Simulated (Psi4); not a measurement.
# HF/def2-SVP (core potential, ddCOSMO chlorobenzene) run of SbH2Cl (SMILES [Cl][SbH2])

Aim: the vertical ionisation energy of SbH2Cl at HF/def2-SVP (core potential, ddCOSMO chlorobenzene), from 2 runs. Input form: a QCSchema input.

The results are computed with Psi4 1.11.

4 further runs of the same task are left out: 4 set aside as unsound or not needed.

**1. The molecule**

SbH2Cl has 4 atoms, charge 0, and is taken as a singlet. As SMILES, `[Cl][SbH2]`. The coordinates come from a PBE0-D4/def2-TZVP relaxation.

Bond lengths: Cl1–Sb2 2.356 Å, Sb2–H3 1.712 Å, Sb2–H4 1.713 Å. Angles: Cl1–Sb2–H3 94.4°, Cl1–Sb2–H4 94.4°, H3–Sb2–H4 90.3°.

**2. The charge distribution at HF/def2-SVP (core potential, ddCOSMO chlorobenzene)**

The input, clh2sb.json:

```json
{
 "schema_name": "qcschema_input",
 "schema_version": 1,
 "molecule": {
  "schema_name": "qcschema_molecule",
  "schema_version": 2,
  "symbols": ["Cl", "Sb", "H", "H"],
  "geometry": [-3.37221627, 0.54556393, -1.19336205, 0.94883149, -0.5202416, -1.09150581, 0.71752901, -2.23686881, 1.64198303, 1.81092455, 2.097596, 0.60452339],
  "molecular_charge": 0,
  "molecular_multiplicity": 1,
  "fix_symmetry": "c1"
 },
 "driver": "energy",
 "model": {
  "method": "hf",
  "basis": "def2-SVP"
 },
 "keywords": {
  "reference": "rhf",
  "scf_type": "direct",
  "ddx": true,
  "ddx_model": "cosmo",
  "ddx_solvent": "chlorobenzene",
  "ddx_radii_set": "uff",
  "scf_properties": ["MULLIKEN_CHARGES", "WIBERG_LOWDIN_INDICES", "NO_OCCUPATIONS", "LOWDIN_CHARGES"]
 }
}
```

The run is started by

```sh
psi4 --qcschema clh2sb.json -n 1 --memory 1600MB
```

stdout:

```text
[...]
    !!!  WARNING: ECP capability is in beta. Please check occupations closely.  !!!
[...]
  Running in c1 symmetry.
[...]
  Nuclear repulsion =  108.227119670367117
[...]
  Multiplicity = 1
[...]
  Nalpha       = 21
  Nbeta        = 21
[...]
    Number of basis functions: 54
[...]
   @DF-RHF iter   1:  -699.76638306796406   -2.29377e+00   3.68576e-03 DIIS/ADIIS
[...]
   @RHF iter  10:  -699.79029688740741   -6.66887e-09   3.32775e-07 DIIS
[...]
    Orbital Energies [Eh]
    ---------------------
    Doubly Occupied:
       1A   -104.769089     2A    -10.531921     3A     -8.006582
       4A     -8.003944     5A     -8.003847     6A     -6.555170
       7A     -4.628504     8A     -4.623282     9A     -4.618325
      10A     -1.660869    11A     -1.657021    12A     -1.651519
      13A     -1.648963    14A     -1.644391    15A     -1.063352
      16A     -0.741975    17A     -0.496782    18A     -0.495980
      19A     -0.461347    20A     -0.430484    21A     -0.362429
[...]
  @RHF Final Energy:  -699.79029688740741
   => Energetics <=
    Nuclear Repulsion Energy =            108.2271196703671166
    One-Electron Energy =               -1271.8362757008871995
    Two-Electron Energy =                 463.8244277790810770
    DD Solvation Energy =                 -0.0055686359683903
    Total Energy =                       -699.7902968874074077
[...]
 Multipole Moments:
 ------------------------------------------------------------------------------------
     Multipole            Electronic (a.u.)      Nuclear  (a.u.)        Total (a.u.)
 ------------------------------------------------------------------------------------
 L = 1.  Multiply by 2.5417464519 to convert [e a0] to [Debye]
 Dipole X            :         34.1319674          -32.8013427            1.3306247
 Dipole Y            :         -9.2049255            8.8640744           -0.3408511
 Dipole Z            :         -2.4803754            2.4579182           -0.0224571
 Magnitude           :                                                    1.3737707
[...]
  Mulliken Charges: (a.u.)
   Center  Symbol    Alpha    Beta     Spin     Total
       1    CL     8.72756  8.72756  0.00000 -0.45511
       2    SB    11.15983 11.15983  0.00000  0.68034
       3     H     0.55629  0.55629  0.00000 -0.11258
       4     H     0.55632  0.55632  0.00000 -0.11264
   Total alpha = 21.00000, Total beta = 21.00000, Total charge = -0.00000
  Lowdin Charges: (a.u.)
   Center  Symbol    Alpha    Beta     Spin     Total
       1    CL     8.62969  8.62969  0.00000 -0.25937
       2    SB    11.26120 11.26120  0.00000  0.47760
[...]
```

The result, in JSON:

```text
{
 "driver": "energy",
 "model": {
  "method": "hf",
  "basis": "def2-SVP"
 },
 "success": true,
 "return_result": -699.7902968874074,
 "properties": {
  "calcinfo_nbasis": 54,
  "calcinfo_nmo": 54,
  "calcinfo_nalpha": 21,
  "calcinfo_nbeta": 21,
  "calcinfo_natom": 4,
  "nuclear_repulsion_energy": 232.45681873038092,
  "return_energy": -699.7902968874074,
  "scf_one_electron_energy": -1271.8362757008872,
  "scf_two_electron_energy": 463.8244277790811,
  "scf_dipole_moment": [1.3306247288010056, -0.34085107895712063, -0.022457131188532653],
  "scf_total_energy": -699.7902968874074,
  "scf_iterations": 10
 }
}
```

Wall time 4.2 s (1 thread of Intel Xeon Platinum 8488C (Sapphire Rapids), shared host); peak memory 0.21 GiB.

Atomic charges (e):

```csv
atom,Löwdin,Mulliken
Cl1,-0.259,-0.455
Sb2,+0.478,+0.680
H3,-0.109,-0.113
H4,-0.109,-0.113
```

**3. The doublet cation, same level**

The input, input.json:

```json
{
 "schema_name": "qcschema_input",
 "schema_version": 1,
 "molecule": {
  "schema_name": "qcschema_molecule",
  "schema_version": 2,
  "symbols": ["Cl", "Sb", "H", "H"],
  "geometry": [-3.37221627, 0.54556393, -1.19336205, 0.94883149, -0.5202416, -1.09150581, 0.71752901, -2.23686881, 1.64198303, 1.81092455, 2.097596, 0.60452339],
  "molecular_charge": 1,
  "molecular_multiplicity": 2,
  "fix_symmetry": "c1"
 },
 "driver": "energy",
 "model": {
  "method": "hf",
  "basis": "def2-SVP"
 },
 "keywords": {
  "reference": "uhf",
  "scf_type": "direct",
  "ddx": true,
  "ddx_model": "cosmo",
  "ddx_solvent": "chlorobenzene",
  "ddx_radii_set": "uff",
  "scf_properties": ["MULLIKEN_CHARGES", "WIBERG_LOWDIN_INDICES", "NO_OCCUPATIONS", "LOWDIN_CHARGES"]
 }
}
```

The run is started by

```sh
psi4 --qcschema input.json -n 1 --memory 1600MB
```

stdout, shortened:

```text
[...]
    !!!  WARNING: ECP capability is in beta. Please check occupations closely.  !!!
[...]
  Running in c1 symmetry.
[...]
  Nuclear repulsion =  108.227119670367117
[...]
  Multiplicity = 2
[...]
  Nalpha       = 21
  Nbeta        = 20
[...]
    Number of basis functions: 54
[...]
   @DF-UHF iter   1:  -699.49386421889710   -2.02125e+00   3.71153e-03 DIIS/ADIIS
[...]
   @UHF iter  13:  -699.53304986646015   -7.64089e-09   4.94241e-07 DIIS
[...]
   @S^2 Observed:                7.662000714E-01
[...]
  @UHF Final Energy:  -699.53304986646015
   => Energetics <=
    Nuclear Repulsion Energy =            108.2271196703671166
    One-Electron Energy =               -1260.8549652878059533
    Two-Electron Energy =                 453.1884100495278744
    DD Solvation Energy =                 -0.0936142985490351
    Total Energy =                       -699.5330498664600327
  UHF NO Occupations:
  HONO-2 :   19  A 1.9976746
[...]
 Multipole Moments:
 ------------------------------------------------------------------------------------
     Multipole            Electronic (a.u.)      Nuclear  (a.u.)        Total (a.u.)
 ------------------------------------------------------------------------------------
 L = 1.  Multiply by 2.5417464519 to convert [e a0] to [Debye]
 Dipole X            :         34.7036506          -32.8013427            1.9023080
 Dipole Y            :         -9.3477232            8.8640744           -0.4836488
 Dipole Z            :         -2.4732694            2.4579182           -0.0153512
 Magnitude           :                                                    1.9628875
[...]
  Mulliken Charges: (a.u.)
   Center  Symbol    Alpha    Beta     Spin     Total
       1    CL     8.69573  8.57170  0.12403 -0.26743
       2    SB    11.22634 10.63801  0.58833  1.13565
       3     H     0.53901  0.39500  0.14401  0.06599
       4     H     0.53891  0.39529  0.14362  0.06580
   Total alpha = 21.00000, Total beta = 20.00000, Total charge =  1.00000
  Lowdin Charges: (a.u.)
   Center  Symbol    Alpha    Beta     Spin     Total
       1    CL     8.60147  8.48172  0.11975 -0.08319
       2    SB    11.30492 10.63511  0.66982  1.05997
[...]
```

The result, in JSON:

```text
{
 "driver": "energy",
 "model": {
  "method": "hf",
  "basis": "def2-SVP"
 },
 "success": true,
 "return_result": -699.5330498664601,
 "properties": {
  "calcinfo_nbasis": 54,
  "calcinfo_nmo": 54,
  "calcinfo_nalpha": 21,
  "calcinfo_nbeta": 20,
  "calcinfo_natom": 4,
  "nuclear_repulsion_energy": 232.45681873038092,
  "return_energy": -699.5330498664601,
  "scf_one_electron_energy": -1260.854965287806,
  "scf_two_electron_energy": 453.1884100495279,
  "scf_dipole_moment": [1.9023079728120322, -0.4836487877993143, -0.015351181214126708],
  "scf_total_energy": -699.5330498664601,
  "scf_iterations": 13
 }
}
```

It took 4.5 s on 1 thread of Intel Xeon Platinum 8488C (Sapphire Rapids), shared host; peak memory 0.21 GiB.

Atomic charges (e):

```csv
atom,Löwdin,Mulliken
Cl1,-0.083,-0.267
Sb2,+1.060,+1.136
H3,+0.012,+0.066
H4,+0.012,+0.066
```

**4. Results**

At HF/def2-SVP (core potential, ddCOSMO chlorobenzene):

```
                                          quantity          value
                      singlet SbH2Cl: total energy  -699.79030 Eh
                     singlet SbH2Cl: dipole moment         3.49 D
                       singlet SbH2Cl: HOMO energy       -9.86 eV
                       singlet SbH2Cl: LUMO energy        1.99 eV
                     singlet SbH2Cl: HOMO–LUMO gap       11.85 eV
        singlet SbH2Cl: solvent term in the energy   -14.6 kJ/mol
                      doublet cation: total energy  -699.53305 Eh
doublet cation: HOMO energy (highest over α and β)      -13.55 eV
 doublet cation: LUMO energy (lowest over α and β)       -4.13 eV
        doublet cation: solvent term in the energy  -245.8 kJ/mol
                              doublet cation: ⟨S²⟩          0.766
vertical ionisation energy (to the doublet cation)       7.000 eV
```

What this shows: Removing an electron at fixed nuclei costs 7.00 eV (161 kcal/mol). The continuum is in equilibrium with both charges, so this lies below a true vertical value in solution, where the slow polarisation stays frozen. −ε(HOMO) before ionisation, 9.86 eV, is 2.86 eV above this ionisation energy. Mulliken charges (doublet cation) run from -0.27 on Cl1 to +1.14 on Sb2; they depend strongly on the basis.
